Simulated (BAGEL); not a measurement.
# GaCl3 (gallium trichloride (monomer)) at HF/aug-cc-pVDZ (density fitting with qzvpp-jkfit)

What is the vertical electron affinity of GaCl3 (gallium trichloride (monomer)) at HF/aug-cc-pVDZ (density fitting with qzvpp-jkfit)? 

The results are computed with BAGEL 1.2.2.

1 further run of the same task is left out (it didn't finish).

### Step 1. The molecule

GaCl3 has 4 atoms, charge 0, and is taken as a singlet. SMILES: `[Cl][Ga]([Cl])[Cl]`. The coordinates come from a PBE0-D4/def2-TZVP relaxation.

Bond lengths: Cl1–Ga2 2.112 Å, Ga2–Cl3 2.112 Å, Ga2–Cl4 2.112 Å. Angles: Cl1–Ga2–Cl3 120.0°, Cl1–Ga2–Cl4 120.0°, Cl3–Ga2–Cl4 120.0°.

### Step 2. A single-point energy at HF/aug-cc-pVDZ (density fitting with qzvpp-jkfit)

File job.json:

```json
{ "bagel" : [

{
  "title" : "molecule",
  "basis" : "aug-cc-pvdz.json",
  "df_basis" : "qzvpp-jkfit",
  "angstrom" : true,
  "geometry" : [
    { "atom" : "Cl", "xyz" : [    0.866700,    0.371400,    1.887500 ] },
    { "atom" : "Ga", "xyz" : [    0.013800,   -0.015100,   -0.005100 ] },
    { "atom" : "Cl", "xyz" : [   -0.090300,   -1.995000,   -0.731600 ] },
    { "atom" : "Cl", "xyz" : [   -0.734700,    1.578300,   -1.171100 ] }
  ]
},
{
  "title" : "hf"
},
{
  "title" : "print",
  "file" : "orbitals.molden",
  "orbitals" : true
}

]}
```

The basis set aug-cc-pVDZ is read from a file made from the Basis Set Exchange's data (not shown).

Command:

```console
BAGEL_NUM_THREADS=1 BAGEL job.json > job.out
```

Standard output:

```text
* using 1 threads per process

  ===============================================================
  ===============================================================

  *** Geometry ***

  { "atom" : "Cl", "xyz" : [      1.637826,      0.701844,      3.566858 ] },
  { "atom" : "Ga", "xyz" : [      0.026078,     -0.028535,     -0.009638 ] },
  { "atom" : "Cl", "xyz" : [     -0.170642,     -3.770004,     -1.382524 ] },
  { "atom" : "Cl", "xyz" : [     -1.388382,      2.982555,     -2.213058 ] },

  Number of auxiliary basis functions:      650

  Since a DF basis is specified, we compute 2- and 3-index integrals:
    o Being stored without compression. Storage requirement is 0.071 GB

  Number of basis functions:      117
  Number of electrons      :       82

    * METHOD: MOLECULE                             0.68

  *** RHF ***

  === Nuclear Repulsion ===
   521.6581641124

      * DIIS with orbital gradients will be used.

  === RHF iteration (aug-cc-pvdz.json) ===
      0      -3301.77564284          0.00669784           0.24
      1      -3301.90179150          0.00333095           0.23
      2      -3301.91728818          0.00076612           0.23
      3      -3301.91804379          0.00025418           0.25
      4      -3301.91813117          0.00002815           0.27
      5      -3301.91813261          0.00000611           0.22
      6      -3301.91813268          0.00000142           0.25
      7      -3301.91813268          0.00000040           0.24
      8      -3301.91813268          0.00000009           0.23
      9      -3301.91813268          0.00000002           0.26
     10      -3301.91813268          0.00000001           0.25
    * SCF iteration converged.

    * Permanent dipole moment:
           (    0.000195,     0.000020,     0.000107) a.u.

    * METHOD: HF                                   3.00

    * METHOD: PRINT                                0.01

  ===============================================================
```

Run time: 4.2 s. Hardware: 1 thread of Intel Xeon 6975P-C (Granite Rapids), shared host; peak memory 0.26 GiB.

### Step 3. The doublet anion at the same level

File input.json:

```json
{ "bagel" : [

{
  "title" : "molecule",
  "basis" : "aug-cc-pvdz.json",
  "df_basis" : "qzvpp-jkfit",
  "angstrom" : true,
  "geometry" : [
    { "atom" : "Cl", "xyz" : [       0.866700,       0.371400,       1.887500 ] },
    { "atom" : "Ga", "xyz" : [       0.013800,      -0.015100,      -0.005100 ] },
    { "atom" : "Cl", "xyz" : [      -0.090300,      -1.995000,      -0.731600 ] },
    { "atom" : "Cl", "xyz" : [      -0.734700,       1.578300,      -1.171100 ] }
  ]
},

{
  "title" : "uhf",
  "charge" : -1,
  "nopen" : 1
},

{
  "title" : "print",
  "file" : "orbitals.molden",
  "orbitals" : true
}

]}
```

The basis set aug-cc-pVDZ is read from a file made from the Basis Set Exchange's data (not shown).

Command:

```console
BAGEL_NUM_THREADS=1 BAGEL input.json > input.out
```

Standard output:

```text
* using 1 threads per process

  ===============================================================
  ===============================================================

  *** Geometry ***

  { "atom" : "Cl", "xyz" : [      1.637826,      0.701844,      3.566858 ] },
  { "atom" : "Ga", "xyz" : [      0.026078,     -0.028535,     -0.009638 ] },
  { "atom" : "Cl", "xyz" : [     -0.170642,     -3.770004,     -1.382524 ] },
  { "atom" : "Cl", "xyz" : [     -1.388382,      2.982555,     -2.213058 ] },

  Number of auxiliary basis functions:      650

  Since a DF basis is specified, we compute 2- and 3-index integrals:
    o Being stored without compression. Storage requirement is 0.071 GB

  Number of basis functions:      117
  Number of electrons      :       82

    * METHOD: MOLECULE                             0.59

  *** Open-shell HF ***

  === Nuclear Repulsion ===
   521.6581641124

      * DIIS with orbital gradients will be used.

  === UHF iteration (aug-cc-pvdz.json) ===
      0      -3301.67537994          0.01716124           0.47
      1      -3301.86962680          0.00786838           0.58
      2      -3301.89435517          0.00217996           0.68
      3      -3301.89866922          0.00076770           0.69
      4      -3301.90034445          0.00036454           0.70
      5      -3301.90119457          0.00028953           0.67
      6      -3301.90176661          0.00014118           0.48
      7      -3301.90190136          0.00008247           0.48
      8      -3301.90193949          0.00001135           0.55
      9      -3301.90194029          0.00000700           0.54
     10      -3301.90194048          0.00000160           0.63
     11      -3301.90194050          0.00000128           0.69
     12      -3301.90194050          0.00000131           0.74
     13      -3301.90194049          0.00000120           0.73
     14      -3301.90194046          0.00000078           0.46
     15      -3301.90194045          0.00000025           0.57
     16      -3301.90194045          0.00000012           0.67
     17      -3301.90194045          0.00000003           0.71
     18      -3301.90194045          0.00000002           0.70
     19      -3301.90194045          0.00000001           0.70
     20      -3301.90194045          0.00000001           0.69
    * SCF iteration converged.

    * S^2 (UHF) is 0.7546

    * Permanent dipole moment:
           (    0.003474,     0.000512,    -0.001852) a.u.

    * METHOD: UHF                                 13.72

    * METHOD: PRINT                                0.03

  ===============================================================
```

Wall time 15 s (1 thread of Intel Xeon 6975P-C (Granite Rapids), shared host); peak memory 0.26 GiB.

### Step 4. What came out

At HF/aug-cc-pVDZ (density fitting with qzvpp-jkfit):

| quantity | value |
| --- | --- |
| singlet GaCl3: total energy | -3301.91813 Eh |
| singlet GaCl3: dipole moment | 0.00 D |
| singlet GaCl3: HOMO energy | -12.84 eV |
| singlet GaCl3: LUMO energy | 0.61 eV |
| singlet GaCl3: HOMO–LUMO gap | 13.45 eV |
| doublet anion: total energy | -3301.90194 Eh |
| doublet anion: ⟨S²⟩ | 0.755 |
| vertical electron affinity (to the doublet anion) | -0.441 eV |

The anion lies 0.44 eV (10.2 kcal/mol) above the neutral: the electron isn't bound at this level, and such a value depends on the basis. Hartree–Fock misses the correlation that binds many anions.
